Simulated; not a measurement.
# Sr3SbP: a single-point run

The task is a single-point run on Sr3SbP. The structure is shown as the input types it.

Method: density functional or hybrid calculation with the settings of its input, plane waves (as first typed).

## Step 1: Starting point

Symmetry: Pm-3m, No. 221, cubic system. The conventional cell has a = 5.725 Å, b = 5.725 Å, c = 5.725 Å, α = 90.00°, β = 90.00°, γ = 90.00°. Sr (site symmetry 4/mmm) has 2 P at 2.86 Å in its first shell of neighbours. Around Sb (site symmetry m-3m) lie 12 Sr at 4.05 Å. Around P (site symmetry m-3m) lie 6 Sr at 2.86 Å.

Structure file:

```cif
data_structure
_symmetry_space_group_name_H-M 'P 1'
_symmetry_Int_Tables_number 1
_cell_length_a 5.7252
_cell_length_b 5.7252
_cell_length_c 5.7252
_cell_angle_alpha 90.000
_cell_angle_beta 90.000
_cell_angle_gamma 90.000
_cell_volume 187.66
loop_
_atom_site_label
_atom_site_type_symbol
_atom_site_fract_x
_atom_site_fract_y
_atom_site_fract_z
_atom_site_occupancy
Sr1 Sr 0.00000 0.50000 0.50000 1
Sr2 Sr 0.50000 0.00000 0.50000 1
Sr3 Sr 0.50000 0.50000 0.00000 1
Sb1 Sb 0.00000 0.00000 0.00000 1
P1 P 0.50000 0.50000 0.50000 1
```

## Step 2: Running it

Contents of input.yaml:

```yaml
crystal:
  lattice:
    - [5.7252480555, 0.0, 0.0]
    - [0.0, 5.7252480555, 0.0]
    - [0.0, 0.0, 5.7252480555]
  atoms:
    - { symbol: Sr, position: [0.0, 0.5, 0.5] }
    - { symbol: Sr, position: [0.5, 0.0, 0.5] }
    - { symbol: Sr, position: [0.5, 0.5, 0.0] }
    - { symbol: Sb, position: [0.0, 0.0, 0.0] }
    - { symbol: P, position: [0.5, 0.5, 0.5] }
kpoints:
  mp_grid: { grid: [4, 4, 4] }
hamiltonian:
  xc: pbesol
scf:
  occupations: { method: fixed }
  n_extra_bands: 5
  max_iter: 59
output:
  forces: true
  stress: true
  eigenvalues: true
basis:
  ecutwfc: 80
```

On the command line:

```console
> dft run input.yaml --threads 4 --pin off --max-ram 4608MiB --backend cpu --events-out ev --progress --plain --runs-dir out
```

Q: Will this input give a usable result? If not, why, and what should change?

The program finished normally, with warnings (cutoff below recommended, metallic iterate). Its log warns: «basis.ecutwfc = 80 eV is below the records' recommended 420 eV ...»

Look at the input: basis.ecutwfc is 80. The basis cutoff is far too low: the plane waves can't represent the orbitals near the cores. The potentials' recommended cutoff is 420 eV.

To check: delete basis.ecutwfc (the default then holds).

Run times: of two timed runs behind this (inputs of 5 atoms), the shorter needed 0.43 s of wall time and the longer 1.1 s, on 4 threads of Arm Neoverse V2. Of these: PBEsol single point, 1.1 s. The hosts were shared, and the program was a development build.
